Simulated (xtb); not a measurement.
# One shape, several levels: CH3BFGa

Wanted: a comparison of 3 runs (GFN-FF, GFN0-xTB, GFN1-xTB) of CH3BFGa. 

Program for the calculation: xtb 6.7.1.

4 further runs of the same task are left out: 1 that didn't finish, 3 set aside as unsound or not needed.

## Step 1: Starting point

CH3BFGa has 7 atoms, charge 0, and is taken as a singlet. Geometry: optimised at GFN2-xTB.

Bond lengths: F1–C2 1.530 Å, C2–B3 1.475 Å, C2–Ga4 2.266 Å, C2–H5 1.085 Å, B3–H6 1.175 Å, B3–H7 1.173 Å. Angles: F1–C2–B3 117.6°, F1–C2–Ga4 66.1°, B3–C2–Ga4 114.5°, F1–C2–H5 103.4°, B3–C2–H5 127.3°, Ga4–C2–H5 111.4°, C2–B3–H6 121.2°, C2–B3–H7 117.3°, H6–B3–H7 121.0°.

## Step 2: Energy and forces at GFN-FF (run 1)

input.xyz reads:

```xyz
7

F     -1.259280    -1.084650     0.252170
C     -0.041670    -0.403340    -0.376380
B      0.821340     0.403150     0.506390
Ga    -2.016860     0.571690    -0.908520
H      0.272740    -1.105150    -1.142360
H      0.446800     0.765180     1.559720
H      1.838230     0.785120     0.063480
```

Launch:

```
$ xtb input.xyz --gff --grad -P 1 > run.log
```

What it wrote:

```text
* xtb version 6.7.1
[...]
         ::                     SUMMARY                     ::
         :::::::::::::::::::::::::::::::::::::::::::::::::::::
         :: total energy              -0.774790024409 Eh    ::
         :: gradient norm              0.158242242551 Eh/a0 ::
         ::.................................................::
         :: bond energy               -0.776656625454 Eh    ::
         :: angle energy               0.003220606408 Eh    ::
         :: torsion energy             0.002365338588 Eh    ::
         :: repulsion energy           0.019988648885 Eh    ::
         :: electrostat energy        -0.020550348557 Eh    ::
         :: dispersion energy         -0.002463297596 Eh    ::
         :: HB energy                  0.000000000000 Eh    ::
         :: XB energy                  0.000000000000 Eh    ::
         :: bonded atm energy         -0.000694346683 Eh    ::
         :: external energy            0.000000000000 Eh    ::
         :: add. restraining           0.000000000000 Eh    ::
         :: total charge               0.000000000000 e     ::
[...]
molecular dipole:
                 x           y           z       tot (Debye)
 q only:        0.524       0.596      -0.270       2.131
           -------------------------------------------------
          | TOTAL ENERGY               -0.774790024409 Eh   |
          | GRADIENT NORM               0.158242242551 Eh/α |
           -------------------------------------------------
########################################################################
[WARNING] Runtime exception occurred
-1- gfnff_setup: Could not read topology file.
########################################################################
[...]
```

Standard error:

```text
normal termination of xtb
```

Run time: 0.022 s. Hardware: 1 thread of Intel Xeon Platinum 8488C (Sapphire Rapids), shared host.

## Step 3: Energy and gradient at GFN0-xTB (run 2)

xtb.inp reads:

```
$chrg 0
$spin 0
$end
```

struc.tmol reads:

```
$coord
     -2.379694314219     -2.049691441075      0.476532236847  f
     -0.078744887613     -0.762202135107     -0.711255118787  c
      1.552107655200      0.761843087143      0.956938412249  b
     -3.811313031713      1.080337528187     -1.716853978745  ga
      0.515403903230     -2.088430826630     -2.158747535727  h
      0.844329632483      1.445980636041      2.947443631101  h
      3.473751254071      1.483661774966      0.119959814391  h
$end
```

Launch:

```
$ xtb --grad --gfn 0 --input xtb.inp -- struc.tmol > out.txt 2> xtb.err
```

What it wrote:

```text
* xtb version 6.7.1
[...]
          :  # basis functions                  28          :
[...]
          :  # electrons                        20          :
[...]
 Zeroth order Hamiltonian       ...        0 min,  0.000 sec ( 12.863%)
[...]
         ::                     SUMMARY                     ::
         :::::::::::::::::::::::::::::::::::::::::::::::::::::
         :: total energy             -10.151547854927 Eh    ::
         :: gradient norm              0.068493404715 Eh/a0 ::
         :: HOMO-LUMO gap              4.275705521866 eV    ::
         ::.................................................::
         :: H0 energy                -10.162567780695 Eh    ::
         :: repulsion energy           0.078391504259 Eh    ::
         :: electrostat energy        -0.043967930490 Eh    ::
         :: -> Gsolv                   0.000000000000 Eh    ::
         ::    -> Gsasa                0.000000000000 Eh    ::
         ::    -> Gshift               0.000000000000 Eh    ::
         :: dispersion energy         -0.001387828179 Eh    ::
         :: short-range corr.         -0.022015819823 Eh    ::
         :: add. restraining           0.000000000000 Eh    ::
         :: total charge              -0.000000000000 e     ::
         :::::::::::::::::::::::::::::::::::::::::::::::::::::
[...]
        10        2.0000           -0.3854120             -10.4876 (HOMO)
        11                         -0.2282827              -6.2119 (LUMO)
[...]
     #   Z          covCN         q      C6AA      α(0)
     1   9 f        1.317    -0.226    11.550     3.914
     2   6 c        3.321    -0.098    30.017     8.714
     3   5 b        2.784    -0.148    41.262    10.472
     4  31 ga       1.289     0.351   341.381    43.761
     5   1 h        0.925     0.043     2.413     2.429
     6   1 h        0.937     0.043     2.406     2.425
     7   1 h        0.938     0.036     2.505     2.475
[...]
          | TOTAL ENERGY              -10.151547854927 Eh   |
          | GRADIENT NORM               0.068493404715 Eh/α |
          | HOMO-LUMO GAP               4.275705521866 eV   |
           -------------------------------------------------
[...]
```

Standard error:

```text
normal termination of xtb
```

Run time: 0.03 s. Hardware: 1 thread of Intel Xeon Platinum 8488C (Sapphire Rapids), shared host.

## Step 4: Energy and gradient at GFN1-xTB (run 3)

.CHRG reads:

```
0
```

.UHF reads:

```
0
```

mol.xyz reads:

```xyz
7

F     -1.25928    -1.08465     0.25217
C     -0.04167    -0.40334    -0.37638
B      0.82134     0.40315     0.50639
Ga    -2.01686     0.57169    -0.90852
H      0.27274    -1.10515    -1.14236
H      0.44680     0.76518     1.55972
H      1.83823     0.78512     0.06348
```

Launch:

```
$ xtb mol.xyz --json --grad --gfn 1 | tee mol.out
```

What it wrote:

```text
* xtb version 6.7.1
[...]
          :  # basis functions                  28          :
[...]
          :  # electrons                        20          :
[...]
          :  Hamiltonian                  GFN1-xTB          :
[...]
          :  net charge                          0          :
          :  unpaired electrons                  0          :
[...]
   *** convergence criteria satisfied after 9 iterations ***
[...]
         ::                     SUMMARY                     ::
         :::::::::::::::::::::::::::::::::::::::::::::::::::::
         :: total energy             -11.545787985940 Eh    ::
         :: gradient norm              0.037084411590 Eh/a0 ::
         :: HOMO-LUMO gap              4.403561831558 eV    ::
         ::.................................................::
         :: SCC energy               -11.619159330307 Eh    ::
         :: -> electrostatic           0.020958307805 Eh    ::
         :: repulsion energy           0.075112956134 Eh    ::
         :: dispersion energy         -0.001741611767 Eh    ::
         :: halogen bond corr.         0.000000000000 Eh    ::
         :: add. restraining           0.000000000000 Eh    ::
         :: total charge               0.000000000000 e     ::
         :::::::::::::::::::::::::::::::::::::::::::::::::::::
[...]
        10        2.0000           -0.3726357             -10.1399 (HOMO)
        11                         -0.2108078              -5.7364 (LUMO)
[...]
     #   Z sym  total        # sym  WBO       # sym  WBO       # sym  WBO
 ---------------------------------------------------------------------------
     1   9 F    1.177 --     2 C    0.707     4 Ga   0.408
     2   6 C    3.628 --     3 B    1.487     5 H    0.941     1 F    0.707
                             4 Ga   0.469
     3   5 B    3.555 --     2 C    1.487     7 H    0.924     6 H    0.919
                             4 Ga   0.187
     4  31 Ga   1.174 --     2 C    0.469     1 F    0.408     3 B    0.187
     5   1 H    1.012 --     2 C    0.941
     6   1 H    0.994 --     3 B    0.919
     7   1 H    0.995 --     3 B    0.924
 ---------------------------------------------------------------------------
[...]
          | TOTAL ENERGY              -11.545787985940 Eh   |
          | GRADIENT NORM               0.037084411590 Eh/α |
          | HOMO-LUMO GAP               4.403561831558 eV   |
           -------------------------------------------------
[...]
```

Standard error:

```text
normal termination of xtb
```

Wall time 0.03 s (1 thread of Intel Xeon Platinum 8488C (Sapphire Rapids), shared host).

## Step 5: The series

```tsv
run	level	energy (Eh)	dipole moment (D)	dispersion energy (kJ/mol)	largest force (eV/Å)	wall time
1	GFN-FF	-0.774790	2.13	-6.47	6.159	0.022 s
2	GFN0-xTB	-10.151548	5.45	-3.64	2.710	0.03 s
3	GFN1-xTB	-11.545788	5.19	-4.57	1.329	0.03 s
```

## Step 6: What came out

| quantity | value |
| --- | --- |
| run 3: total energy | -11.54579 Eh |
| run 3: dipole moment | 5.19 D |
| run 3: HOMO energy | -10.14 eV |
| run 3: LUMO energy | -5.74 eV |
| run 3: HOMO–LUMO gap | 4.40 eV |
| run 3: dispersion energy | -4.57 kJ/mol |
| run 3: largest force on an atom | 1.329 eV/Å |

The dipole moment (its size) runs from 2.13 D (GFN-FF) to 5.45 D (GFN0-xTB). Force-field and semi-empirical energies have zeros of their own, so their totals don't compare. All runs together took 0.082 s, the longest 0.03 s.
